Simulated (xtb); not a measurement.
# CH7BInN (SMILES B[CH2][InH][NH2]): GFN2-xTB

Aim: a geometry optimisation of CH7BInN. 

The results are computed with xtb 6.7.1 later snapshot.

## Step 1: The structure to begin with

CH7BInN: 11 atoms, total charge 0, spin state singlet. SMILES: `B[CH2][InH][NH2]`. Geometry: a GFN2-xTB relaxation, a rough one for these elements and not checked as a minimum. This is one conformer, not always the lowest. The run starts from this shape.

Bond lengths: B1–C2 1.522 Å, C2–In3 2.270 Å, In3–N4 2.045 Å, B1–H5 1.177 Å, B1–H6 1.176 Å, C2–H7 1.089 Å, C2–H8 1.090 Å, In3–H9 1.745 Å, N4–H10 1.014 Å, N4–H11 1.015 Å. Some angles: B1–C2–In3 93.5°, C2–In3–N4 117.1°, B1–C2–H7 119.8°, B1–C2–H8 119.4°, In3–C2–H7 105.9°, In3–C2–H8 101.9°, C2–B1–H5 120.2°, C2–B1–H6 120.4°, C2–In3–H9 124.9°, N4–In3–H9 117.0°.

## Step 2: A structure relaxation at GFN2-xTB

Input file mol.xyz:

```xyz
11

B     -0.875590     1.511890    -0.485200
C     -1.321190     0.472300     0.533400
In     0.754990    -0.421920     0.738150
N      1.288310    -1.862140    -0.612900
H     -0.832730     1.240140    -1.629380
H     -0.523200     2.577150    -0.132170
H     -1.610000     0.786250     1.535120
H     -1.904110    -0.386680     0.201100
H      1.813930    -0.185080     2.105340
H      2.279020    -2.056640    -0.709230
H      0.930560    -1.675270    -1.544230
```

On the command line:

```
xtb mol.xyz -o vtight --gfn 2 > out.txt
```

The log of the run:

```text
* xtb version 6.7.1
[...]
          :  # basis functions                  29          :
[...]
          :  # electrons                        22          :
[...]
          :  Hamiltonian                  GFN2-xTB          :
[...]
          :  net charge                          0          :
          :  unpaired electrons                  0          :
[...]
   *** convergence criteria satisfied after 14 iterations ***
[...]
   *** GEOMETRY OPTIMIZATION CONVERGED AFTER 19 ITERATIONS ***
[...]
   *** convergence criteria satisfied after 3 iterations ***
[...]
         ::                     SUMMARY                     ::
         :::::::::::::::::::::::::::::::::::::::::::::::::::::
         :: total energy             -11.020917976604 Eh    ::
         :: gradient norm              0.000023352841 Eh/a0 ::
         :: HOMO-LUMO gap              3.234947148067 eV    ::
         ::.................................................::
         :: SCC energy               -11.140323073331 Eh    ::
         :: -> isotropic ES            0.043844335462 Eh    ::
         :: -> anisotropic ES          0.004960301766 Eh    ::
         :: -> anisotropic XC          0.004823522034 Eh    ::
         :: -> dispersion             -0.005302094423 Eh    ::
         :: repulsion energy           0.119405096727 Eh    ::
         :: add. restraining           0.000000000000 Eh    ::
         :: total charge              -0.000000000000 e     ::
         :::::::::::::::::::::::::::::::::::::::::::::::::::::
[...]
        11        2.0000           -0.3775080             -10.2725 (HOMO)
        12                         -0.2586259              -7.0376 (LUMO)
[...]
     #   Z          covCN         q      C6AA      α(0)
     1   5          3.132     0.214    18.002     7.077
     2   6          3.587    -0.163    24.427     7.166
     3  49          2.900     0.197   274.018    31.237
     4   7          2.521    -0.421    30.992     8.268
     5   1          0.937    -0.095     5.384     3.628
     6   1          0.937    -0.098     5.478     3.659
     7   1          0.925     0.054     2.265     2.353
     8   1          0.926     0.060     2.199     2.319
     9   1          0.896    -0.075     4.787     3.423
    10   1          0.864     0.162     1.324     1.802
    11   1          0.868     0.165     1.304     1.788
[...]
     #   Z sym  total        # sym  WBO       # sym  WBO       # sym  WBO
 ---------------------------------------------------------------------------
     1   5      3.334 --     2      1.181     6      0.953     5      0.949
                             3      0.159
     2   6      3.963 --     1      1.181     7      0.937     8      0.931
                             3      0.637     9      0.143     4      0.128
     3  49      2.709 --     4      1.007     9      0.676     2      0.637
                             1      0.159
     4   7      3.153 --     3      1.007    10      0.931    11      0.928
                             2      0.128     9      0.125
     5   1      0.991 --     1      0.949
     6   1      0.990 --     1      0.953
     7   1      0.997 --     2      0.937
     8   1      0.996 --     2      0.931
     9   1      0.994 --     3      0.676     2      0.143     4      0.125
[...]
molecular dipole:
                 x           y           z       tot (Debye)
 q only:       -0.102      -0.004      -0.105
   full:       -0.015       0.060      -0.095       0.288
molecular quadrupole (traceless):
[...]
          | TOTAL ENERGY              -11.020917976604 Eh   |
          | GRADIENT NORM               0.000023352841 Eh/α |
          | HOMO-LUMO GAP               3.234947148067 eV   |
           -------------------------------------------------
[...]
```

Standard error:

```text
normal termination of xtb
```

Wall time 0.066 s (1 thread of Arm Neoverse V2, shared host).

The path in brief:

```csv
step,energy from the first frame kept (eV)
0,0.0000
1,0.0000
2,0.0000
3,0.0000
4,0.0000
5,-0.0001
6,-0.0001
7,-0.0001
8,-0.0001
9,-0.0001
10,-0.0001
11,-0.0001
12,-0.0001
13,-0.0001
14,-0.0001
15,-0.0001
16,-0.0001
17,-0.0001
18,-0.0001
```

After the run. Bond lengths: B1–C2 1.522 Å, C2–In3 2.269 Å, In3–N4 2.045 Å, B1–H5 1.177 Å, B1–H6 1.176 Å, C2–H7 1.089 Å, C2–H8 1.090 Å, In3–H9 1.745 Å, N4–H10 1.015 Å, N4–H11 1.015 Å. Some angles: B1–C2–In3 93.8°, C2–In3–N4 117.0°, B1–C2–H7 119.7°, B1–C2–H8 119.4°, In3–C2–H7 105.9°, In3–C2–H8 101.8°, C2–B1–H5 120.2°, C2–B1–H6 120.4°, C2–In3–H9 125.1°, N4–In3–H9 117.0°.

## Step 3: Outcome

Level: GFN2-xTB.

| quantity | value |
| --- | --- |
| total energy at the end | -11.02092 Eh |
| dipole moment | 0.29 D |
| HOMO energy | -10.27 eV |
| LUMO energy | -7.04 eV |
| HOMO–LUMO gap | 3.23 eV |
| dispersion energy | -13.92 kJ/mol |
| mean polarisability (D4 model) | 72.7 bohr³ |

What this shows: At the final geometry: Bond lengths: B1–C2 1.522 Å, C2–In3 2.269 Å, In3–N4 2.045 Å, B1–H5 1.177 Å, B1–H6 1.176 Å, C2–H7 1.089 Å, C2–H8 1.090 Å, In3–H9 1.745 Å, N4–H10 1.015 Å, N4–H11 1.015 Å. Some angles: B1–C2–In3 93.8°, C2–In3–N4 117.0°, B1–C2–H7 119.7°, B1–C2–H8 119.4°, In3–C2–H7 105.9°, In3–C2–H8 101.8°, C2–B1–H5 120.2°, C2–B1–H6 120.4°, C2–In3–H9 125.1°, N4–In3–H9 117.0°. The optimisation took 19 steps and changed the energy by -0.000 eV.
